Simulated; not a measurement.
# Ru: one candidate structure, part 3 of 3

Where does Ru go from the start given, Bi type (C2/m, No. 12)?

DFT PBE, scalar-relativistic, plane waves, PAW. The steps go on from the part before.

## (4) Full relaxation (candidate A)

Input file input.yaml:

```yaml
crystal:
  lattice:
    - [2.2157484715, -2.497190831, 0.0]
    - [2.2157484715, 2.497190831, 0.0]
    - [0.0, 0.0, 2.7077839076]
  atoms:
    - { symbol: Ru, position: [0.7067265353, 0.2932734647, 0.25] }
    - { symbol: Ru, position: [0.2932734647, 0.7067265353, 0.75] }
basis:
  ecutwfc: 420
kpoints:
  mp_grid: { grid: [16, 16, 20] }
hamiltonian:
  xc: pbe
scf:
  occupations: { method: gaussian, width: 0.1 }
output:
  forces: true
  stress: true
  eigenvalues: true
relax:
  adjacent_minimum: "off"
  f_tol: 0.01
  max_steps: 80
  cell: { stress_tol: 0.05 }
```

The program printed:

```text
Warning: RAYON_NUM_THREADS=1 ignored (pool sized by the plan → 1); use --threads N
Engine: dft, x86_64-unknown-linux-gnu
Pseudopotentials: kind: paw
Pseudopotential: Ru, paw, valence charge 16, recommended cutoff 420 eV (normal), Ru.paw
Functional definition: PBE
  parameter kappa = 0.804
  parameter beta = 0.06672455060314922
  exchange = pbe_x(kappa = kappa, mu = beta*pi^2/3)
  correlation = pbe_c(beta = beta)
Crystal: 2 atoms, lattice volume = 29.965 Å³
Basis set: ecut = 420 eV, 587 PW (Γ), exchange–correlation on 48×48×40 points (8 copies of the dense FFT grid, shifted against one another)
Bands: 20, of which v1, the nominal top of the filled ones, is band 16 counted from 1 (15 counted from 0)
Symmetry: 8 space group operations
Space group: Cmcm (ITA 63), of the structure as read, at distance tolerance 3.1e-5 Å
k-points: 803 of 5120
Non-local potential: Ru, projectors of the file, l = 0: 3, l = 1: 2, l = 2: 2, l = 3: 1
PAW form: soft (Blöchl's): semilocal exchange-correlation on the pseudo side does not see the compensation charge
PAW one-centre angular grid: Ru, 590 points (default); XC on 64 Gauss nodes
Initial density: superposition of atomic densities (neutral atoms: chi_scale 0, normalization atom), corrected by the library's trained network
Initial wavefunctions: pseudopotential atomic-orbital guess
Functional: x = pbe(κ = 0.804, μ = 0.2195149727645171), c = pbe(β = 0.06672455060314922)
SCF iter   1: F=—  HF=-11756.355357 eV  |F-HF|=—  |Δ(HF+E_count)|=         —  Δρ=9.89e-3  dr2=9.83e-3  ethr=1.77e-3  ⟨swp⟩=4.9  Hψ=62836  notcnv=0
preconditioner: auto → none  [metal: Δε(μ)=0.002 eV  Ē_g=5.359 eV  σ=0.100 eV  W_gap=0.01  n_scr=8 (ndim 8)  ℏωp=27.1 eV  f_vac=0.000  D(μ)=2.34/eV (n_scr^D=26)  sad-step TF]
SCF iter   2: F=—  HF=-11756.356028 eV  |F-HF|=—  |Δ(HF+E_count)|=   6.71e-4  Δρ=5.52e-3  dr2=3.74e-3  ethr=3.07e-5  ⟨swp⟩=2.5  Hψ=31793  notcnv=0
SCF iter   3: F=—  HF=-11756.355941 eV  |F-HF|=—  |Δ(HF+E_count)|=   8.67e-5  Δρ=6.48e-4  dr2=1.43e-4  ethr=1.17e-5  ⟨swp⟩=2.0  Hψ=22497  notcnv=0
SCF iter   4: F=—  HF=-11756.355907 eV  |F-HF|=—  |Δ(HF+E_count)|=   3.40e-5  Δρ=2.40e-4  dr2=2.08e-5  ethr=4.46e-7  ⟨swp⟩=2.1  Hψ=25501  notcnv=0
SCF iter   5: F=—  HF=-11756.355924 eV  |F-HF|=—  |Δ(HF+E_count)|=   1.71e-5  Δρ=6.80e-5  dr2=1.75e-6  ethr=6.51e-8  ⟨swp⟩=2.0  Hψ=22622  notcnv=0
SCF iter   6: F=-11756.355924 eV  HF=-11756.355924 eV  |F-HF|=5.16e-8  |Δ(HF+E_count)|=   4.03e-7  Δρ=1.60e-5  dr2=8.03e-8  ethr=3.13e-10  ⟨swp⟩=3.1  Hψ=69498  notcnv=0
SCF 1 converged in 6 iterations: F = -11756.355924 eV  dr2 = 8.03e-8
relax step   1: F+E_penalty+E_count = -11756.35592383 eV  Δ(F+E_penalty+E_count) = +0.000e0 eV  max|allowed force component| = 2.323e-2 eV/Å  Δτ_max = 0.0000 Å  P = -0.078 GPa  Ω = 29.965 Å³  (6 SCF iters, dr2 threshold 1.00e-7 eV, accepted)
Crystal: 2 atoms, lattice volume = 30.094 Å³
Basis set: ecut = 420 eV, 595 PW (Γ), exchange–correlation on 48×48×40 points (8 copies of the dense FFT grid, shifted against one another)
Initial density: handed on by an earlier stage of this run
Initial wavefunctions: those handed on with the density
iter 1 solved again at ethr=7.65e-7 eV; its pass at ethr=3.10e-3 eV (dr2=2.45e-4 eV) is discarded
SCF iter   1: F=—  HF=-11756.356633 eV  |F-HF|=—  |Δ(HF+E_count)|=         —  Δρ=1.28e-3  dr2=3.00e-4  ethr=7.65e-7  ⟨swp⟩=2.4  Hψ=93250  notcnv=0
preconditioner: auto → none  [metal: Δε(μ)=0.002 eV  Ē_g=5.353 eV  σ=0.100 eV  W_gap=0.01  n_scr=8 (ndim 8)  ℏωp=27.1 eV  f_vac=0.000  D(μ)=2.26/eV (n_scr^D=26)]
SCF iter   2: F=—  HF=-11756.356571 eV  |F-HF|=—  |Δ(HF+E_count)|=   6.13e-5  Δρ=5.73e-4  dr2=3.72e-5  ethr=7.65e-7  ⟨swp⟩=2.0  Hψ=22532  notcnv=0
SCF iter   3: F=—  HF=-11756.356594 eV  |F-HF|=—  |Δ(HF+E_count)|=   2.29e-5  Δρ=1.99e-4  dr2=4.66e-6  ethr=1.16e-7  ⟨swp⟩=2.4  Hψ=22207  notcnv=0
iter 4 did not close the SCF: its close was put off for the readings that it lacked (scf_convergence_deferred on its scf_iter line)
SCF iter   4: F=-11756.356595 eV  HF=-11756.356595 eV  |F-HF|=6.66e-9  |Δ(HF+E_count)|=   3.68e-7  Δρ=3.28e-5  dr2=1.01e-7  ethr=1.45e-8  ⟨swp⟩=2.1  Hψ=22530  notcnv=0
iter 5 did not close the SCF: its close was put off for the readings that it lacked (scf_convergence_deferred on its scf_iter line)
SCF iter   5: F=-11756.356595 eV  HF=-11756.356595 eV  |F-HF|=1.27e-9  |Δ(HF+E_count)|=   2.46e-8  Δρ=7.68e-6  dr2=5.28e-9  ethr=3.16e-10  ⟨swp⟩=2.3  Hψ=26180  notcnv=0
SCF iter   6: F=-11756.356595 eV  HF=-11756.356595 eV  |F-HF|=1.82e-11  |Δ(HF+E_count)|=   1.91e-9  Δρ=1.01e-6  dr2=1.30e-10  ethr=1.65e-11  ⟨swp⟩=1.7  Hψ=49029  notcnv=0
SCF 2 converged in 6 iterations: F = -11756.356595 eV  dr2 = 1.30e-10
relax step   2: F+E_penalty+E_count = -11756.35659472 eV  Δ(F+E_penalty+E_count) = -6.709e-4 eV  max|allowed force component| = 9.995e-3 eV/Å  Δτ_max = 0.0074 Å  P = -0.240 GPa  Ω = 30.094 Å³  energy of the carried Pulay correction = -5.515e-5 eV  (6 SCF iters, dr2 threshold 2.00e-7 eV, accepted)
Crystal: 2 atoms, lattice volume = 30.040 Å³
iter 1 solved again at ethr=7.24e-8 eV; its pass at ethr=3.10e-3 eV (dr2=2.32e-5 eV) is discarded
SCF iter   1: F=—  HF=-11756.356633 eV  |F-HF|=—  |Δ(HF+E_count)|=         —  Δρ=3.09e-4  dr2=1.81e-5  ethr=7.24e-8  ⟨swp⟩=3.0  Hψ=87763  notcnv=0
preconditioner: auto → none  [metal: Δε(μ)=0.002 eV  Ē_g=5.369 eV  σ=0.100 eV  W_gap=0.01  n_scr=8 (ndim 8)  ℏωp=27.1 eV  f_vac=0.000  D(μ)=2.23/eV (n_scr^D=22)]
SCF iter   2: F=—  HF=-11756.356651 eV  |F-HF|=—  |Δ(HF+E_count)|=   1.80e-5  Δρ=1.40e-4  dr2=2.14e-6  ethr=5.64e-8  ⟨swp⟩=2.0  Hψ=21878  notcnv=0
SCF iter   3: F=—  HF=-11756.356651 eV  |F-HF|=—  |Δ(HF+E_count)|=   2.14e-7  Δρ=4.53e-5  dr2=2.54e-7  ethr=6.69e-9  ⟨swp⟩=2.5  Hψ=23227  notcnv=0
iter 4 did not close the SCF: its close was put off for the readings that it lacked (scf_convergence_deferred on its scf_iter line)
SCF iter   4: F=-11756.356651 eV  HF=-11756.356651 eV  |F-HF|=1.16e-9  |Δ(HF+E_count)|=   2.95e-8  Δρ=8.35e-6  dr2=6.57e-9  ethr=7.93e-10  ⟨swp⟩=2.0  Hψ=22432  notcnv=0
iter 5 did not close the SCF: its close was put off for the readings that it lacked (scf_convergence_deferred on its scf_iter line)
SCF iter   5: F=-11756.356651 eV  HF=-11756.356651 eV  |F-HF|=1.13e-10  |Δ(HF+E_count)|=   2.30e-9  Δρ=2.01e-6  dr2=2.72e-10  ethr=2.05e-11  ⟨swp⟩=2.4  Hψ=27518  notcnv=0
SCF iter   6: F=-11756.356651 eV  HF=-11756.356651 eV  |F-HF|=1.82e-12  |Δ(HF+E_count)|=  1.36e-10  Δρ=2.14e-7  dr2=4.73e-12  ethr=1.00e-12  ⟨swp⟩=1.1  Hψ=44902  notcnv=0
SCF 3 converged in 6 iterations: F = -11756.356651 eV  dr2 = 4.73e-12
relax step   3: F+E_penalty+E_count = -11756.35665089 eV  Δ(F+E_penalty+E_count) = -5.617e-5 eV  max|allowed force component| = 3.447e-3 eV/Å  Δτ_max = 0.0011 Å  P = +0.357 GPa  Ω = 30.040 Å³  energy of the carried Pulay correction = -3.203e-5 eV  (6 SCF iters, dr2 threshold 2.00e-7 eV, accepted)
Crystal: 2 atoms, lattice volume = 30.076 Å³
iter 1 solved again at ethr=8.93e-9 eV; its pass at ethr=3.10e-3 eV (dr2=2.86e-6 eV) is discarded
SCF iter   1: F=—  HF=-11756.356674 eV  |F-HF|=—  |Δ(HF+E_count)|=         —  Δρ=1.22e-4  dr2=2.64e-6  ethr=8.93e-9  ⟨swp⟩=3.1  Hψ=87779  notcnv=0
preconditioner: auto → none  [metal: Δε(μ)=0.003 eV  Ē_g=5.360 eV  σ=0.100 eV  W_gap=0.02  n_scr=8 (ndim 8)  ℏωp=27.1 eV  f_vac=0.000  D(μ)=2.24/eV (n_scr^D=22)]
SCF iter   2: F=—  HF=-11756.356696 eV  |F-HF|=—  |Δ(HF+E_count)|=   2.18e-5  Δρ=5.71e-5  dr2=3.44e-7  ethr=8.26e-9  ⟨swp⟩=2.6  Hψ=23068  notcnv=0
iter 3 did not close the SCF: its close was put off for the readings that it lacked (scf_convergence_deferred on its scf_iter line)
SCF iter   3: F=-11756.356696 eV  HF=-11756.356696 eV  |F-HF|=5.28e-9  |Δ(HF+E_count)|=   6.05e-8  Δρ=1.44e-5  dr2=3.10e-8  ethr=1.08e-9  ⟨swp⟩=2.0  Hψ=22318  notcnv=0
iter 4 did not close the SCF: its close was put off for the readings that it lacked (scf_convergence_deferred on its scf_iter line)
SCF iter   4: F=-11756.356696 eV  HF=-11756.356696 eV  |F-HF|=3.46e-10  |Δ(HF+E_count)|=   2.96e-9  Δρ=2.89e-6  dr2=1.21e-9  ethr=9.69e-11  ⟨swp⟩=2.0  Hψ=22560  notcnv=0
iter 5 did not close the SCF: its close was put off for the readings that it lacked (scf_convergence_deferred on its scf_iter line)
SCF iter   5: F=-11756.356696 eV  HF=-11756.356696 eV  |F-HF|=1.46e-11  |Δ(HF+E_count)|=  4.37e-11  Δρ=8.06e-7  dr2=4.66e-11  ethr=3.79e-12  ⟨swp⟩=2.1  Hψ=23799  notcnv=0
SCF iter   6: F=-11756.356696 eV  HF=-11756.356696 eV  |F-HF|=5.46e-12  |Δ(HF+E_count)|=  1.82e-11  Δρ=1.36e-7  dr2=1.91e-12  ethr=1.00e-12  ⟨swp⟩=1.4  Hψ=35760  notcnv=0
SCF 4 converged in 6 iterations: F = -11756.356696 eV  dr2 = 1.91e-12
relax step   4: F+E_penalty+E_count = -11756.35669579 eV  Δ(F+E_penalty+E_count) = -4.490e-5 eV  max|allowed force component| = 2.779e-3 eV/Å  Δτ_max = 0.0003 Å  P = -0.002 GPa  Ω = 30.076 Å³  energy of the carried Pulay correction = -4.740e-5 eV  (6 SCF iters, dr2 threshold 2.00e-7 eV, accepted)
Initial wavefunctions: pseudopotential atomic-orbital guess (no wavefunctions were taken with the density)
iter 1 solved again at ethr=5.09e-8 eV; its pass at ethr=3.10e-3 eV (dr2=1.63e-5 eV) is discarded
SCF iter   1: F=—  HF=-11756.356719 eV  |F-HF|=—  |Δ(HF+E_count)|=         —  Δρ=2.98e-5  dr2=3.42e-8  ethr=5.09e-8  ⟨swp⟩=3.0  Hψ=113558  notcnv=0
SCF iter   2: F=—  HF=-11756.356741 eV  |F-HF|=—  |Δ(HF+E_count)|=   2.22e-5  Δρ=1.30e-5  dr2=4.82e-9  ethr=1.07e-10  ⟨swp⟩=2.0  Hψ=28971  notcnv=0
SCF iter   3: F=—  HF=-11756.356741 eV  |F-HF|=—  |Δ(HF+E_count)|=   5.03e-8  Δρ=2.86e-6  dr2=2.15e-10  ethr=1.51e-11  ⟨swp⟩=2.4  Hψ=21936  notcnv=0
iter 4 did not close the SCF: its close was put off for the readings that it lacked (scf_convergence_deferred on its scf_iter line)
SCF iter   4: F=-11756.356741 eV  HF=-11756.356741 eV  |F-HF|=3.64e-11  |Δ(HF+E_count)|=   2.95e-9  Δρ=3.60e-7  dr2=6.38e-12  ethr=1.00e-12  ⟨swp⟩=2.5  Hψ=27115  notcnv=0
iter 5 did not close the SCF: its close was put off for the readings that it lacked (scf_convergence_deferred on its scf_iter line)
SCF iter   5: F=-11756.356741 eV  HF=-11756.356741 eV  |F-HF|=3.64e-12  |Δ(HF+E_count)|=  3.64e-11  Δρ=5.54e-8  dr2=5.02e-13  ethr=1.00e-12  ⟨swp⟩=1.0  Hψ=16060  notcnv=0
iter 6 did not close the SCF: its close was put off for the readings that it lacked (scf_convergence_deferred on its scf_iter line)
SCF iter   6: F=-11756.356741 eV  HF=-11756.356741 eV  |F-HF|=0.00e0  |Δ(HF+E_count)|=  3.64e-12  Δρ=1.06e-8  dr2=1.99e-14  ethr=1.00e-12  ⟨swp⟩=1.0  Hψ=16060  notcnv=0
iter 7 did not close the SCF: its close was put off for the readings that it lacked (scf_convergence_deferred on its scf_iter line)
SCF iter   7: F=-11756.356741 eV  HF=-11756.356741 eV  |F-HF|=0.00e0  |Δ(HF+E_count)|=  3.64e-12  Δρ=3.04e-9  dr2=8.69e-16  ethr=1.00e-12  ⟨swp⟩=1.0  Hψ=16060  notcnv=0
SCF iter   8: F=-11756.356741 eV  HF=-11756.356741 eV  |F-HF|=0.00e0  |Δ(HF+E_count)|=  3.64e-12  Δρ=7.26e-10  dr2=1.18e-16  ethr=1.00e-12  ⟨swp⟩=2.0  Hψ=48213  notcnv=0
SCF 5 converged in 8 iterations: F = -11756.356741 eV  dr2 = 1.18e-16
relax step   5: F+E_penalty+E_count = -11756.35674140 eV  Δ(F+E_penalty+E_count) = -4.561e-5 eV  max|allowed force component| = 2.684e-3 eV/Å  Δτ_max = 0.0000 Å  P = -0.004 GPa  Ω = 30.076 Å³  stress off target by 1.81e-2 GPa  SCF on the basis re-selected at this cell (its energy is not comparable with the rows above)  (8 SCF iters)
basis re-selected at this cell: Δ(F+E_penalty+E_count) = -4.561e-5 eV, ΔP = -0.002 GPa vs the last step (what re-selecting the basis moved, of the pressure what is left beyond the Pulay correction that the steps carried, after the strain that the cell walked since its last selection, with what the two solves' SCF thresholds leave and, on support functions, any second-order correction that the steps lacked; it is no measure of the basis error at this ecutwfc). This SCF's stress stands 1.81e-2 GPa from its target on what of the cell is left free (relax.cell.stress_tol is 5.00e-2 GPa) and its largest allowed force component is 2.68e-3 eV/Å (relax.f_tol is 1.00e-2 eV/Å): within both
SCF converged after 8 iterations
Free energy (F): -11756.356741 eV
Harris-Foulkes:  -11756.356741 eV  (|F-HF|=0.00e0)
Internal energy: -11756.345542 eV  (E = F + TS)
E sigma→0 (E₀):  -11756.351141 eV
Entropy (-TS):   -0.011200 eV (-5.600 meV/atom)
Fermi energy:    20.897103 eV
--- Per-component energies (eV) ---
  E_band       = -186.415422
  E_kinetic    = 1027.874001
  E_local      = -2861.439597  (includes V_loc(G=0)·N_el)
  E_nonlocal   = 687.866386
  E_hartree    = 940.279545
  E_xc         = -379.937908
  E_vxc        = -476.847288  (∫ρ·V_xc dr)
  E_paw        = -6922.161036  (= ΣΔE_a)
  E_vpaw       = -444.427665  (= ΣTr[D̂ρ^β])
  E_aug_tail   = -0.000350  (compensation charges beyond the density's cutoff)
  E_ewald      = -4248.826584
  E_smearing   = -0.011200  (= −TS)
  E_closure    = 0.000000  (closes the sum)
  Σ components = -11756.356741   (vs F -11756.356741, Δ=0.00e0)
--- Forces (eV/Å), atoms counted from 1 ---
  atom   1  Ru     0.00000000    -0.00268438    -0.00000000
  atom   2  Ru     0.00000000     0.00268438     0.00000000
  max |Σ_I F_I| component: 4.34e-19 eV/Å
--- Stress (GPa, compression-positive) ---
       -0.009588      -0.000000       0.000000
       -0.000000       0.016737      -0.000000
        0.000000      -0.000000      -0.018107
  P = ⅓ Tr σ = -0.0037 GPa (-0.037 kbar)
--- Band table (eV; the first three rows and the last of 803) ---
  k-point 0: bands = ["-52.1776", "-51.8689", "-22.3656", "-22.3421", "-22.0539", "-21.6257", "-21.5834", "-21.5396", "13.4590", "14.9089", "15.3890", "17.5922", "18.9292", "19.1002", "19.2695", "20.7331", "21.6744", "22.3397", "22.5066", "28.6387"]
  k-point 1: bands = ["-52.1744", "-51.8695", "-22.3614", "-22.3363", "-22.0665", "-21.6263", "-21.5869", "-21.5544", "13.5300", "14.9830", "15.4044", "17.5959", "18.9157", "19.0034", "19.3320", "20.5665", "21.7348", "22.2286", "22.5506", "28.8281"]
  k-point 2: bands = ["-52.1651", "-51.8713", "-22.3495", "-22.3192", "-22.1019", "-21.6288", "-21.5972", "-21.5972", "13.7388", "15.1995", "15.4489", "17.6030", "18.7516", "18.8824", "19.5198", "20.1505", "21.8782", "21.9434", "22.6124", "29.3497"]
  k-point 802: bands = ["-51.9638", "-51.9638", "-22.5367", "-22.5367", "-21.9580", "-21.9580", "-21.7723", "-21.7723", "16.7456", "16.7456", "17.0987", "17.0987", "18.1437", "18.1437", "20.6693", "20.6693", "21.8653", "21.8653", "27.6876", "27.6876"]
--- Relaxed structure (4 steps of the walk, 4 accepted, 1 SCFs on fresh bases) ---
  F+E_penalty+E_count = -11756.35674140 eV   max|allowed force component| = 2.684e-3 eV/Å   (the final SCF, on the basis selected at the relaxed cell)
  cell:  # Å, volume = 30.0757 Å³
    - [2.2071806383624892, -2.5187916143504485, 0.0]
    - [2.2071806383624892, 2.5187916143504485, 0.0]
    - [0.0, 0.0, 2.7049231902989788]
  atoms:
    - { symbol: Ru, position: [0.7050870472464296, 0.29491295275357043, 0.25] }
    - { symbol: Ru, position: [0.29491295275357043, 0.7050870472464296, 0.7500000000000001] }
```

Run time: 73 s. Hardware: 1 thread of an x86-64 CPU, shared host; peak memory 0.72 GiB.

The steps of the relaxation:

| step | energy from step 1 (eV/cell) | largest force component (eV/Å) | pressure (GPa) | volume (Å³) |
| --- | --- | --- | --- | --- |
| 1 | 0.0000 | 0.0232 | -0.08 | 29.97 |
| 2 | -0.0007 | 0.0100 | -0.24 | 30.09 |
| 3 | -0.0007 | 0.0034 | 0.36 | 30.04 |
| 4 | -0.0008 | 0.0028 | 0.00 | 30.08 |
| 5 | -0.0008 | 0.0027 | 0.00 | 30.08 |

Step 1 is the start. Step 5 repeats the geometry before it on a plane-wave basis chosen anew for that cell, so its energy need not be comparable with the rows above.

Lengths and angles in the start's conventional setting:

|  | before | after | change |
| --- | --- | --- | --- |
| a (Å) | 4.431 | 4.414 | -0.4 % |
| b (Å) | 4.994 | 5.038 | +0.9 % |
| c (Å) | 2.708 | 2.705 | -0.1 % |
| volume (Å³/atom) | 14.98 | 15.04 | +0.4 % |
| shortest distance (Å) | 2.469 | 2.470 | 0.0 % |
| space group (0.01 Å) | Cmcm | Cmcm | same |

Forces and stress were held to the start's 8 operations: a distortion of lower symmetry was not tested.

## (5) Results

What follows sums up all 3 parts. Changes of volume or cell count from the first structure of part 1.

Rows marked E are candidates relaxed earlier by the same steps.

```
candidate                   start  space group at the end  atoms  volume (Å³/atom)  energy above the lowest (meV/atom)  gap on the mesh (eV)
       E1  O type (R-3m, No. 166)                    R-3m      2             14.60                                 0.0                  0.00
        A  Bi type (C2/m, No. 12)                    Cmcm      2             15.04                                57.1                  0.00
```

E1 (R-3m) is lowest, 57 meV/atom under A. The ranking holds among these candidates alone. Candidate A ended in another space group than at the start: C2/m to Cmcm.
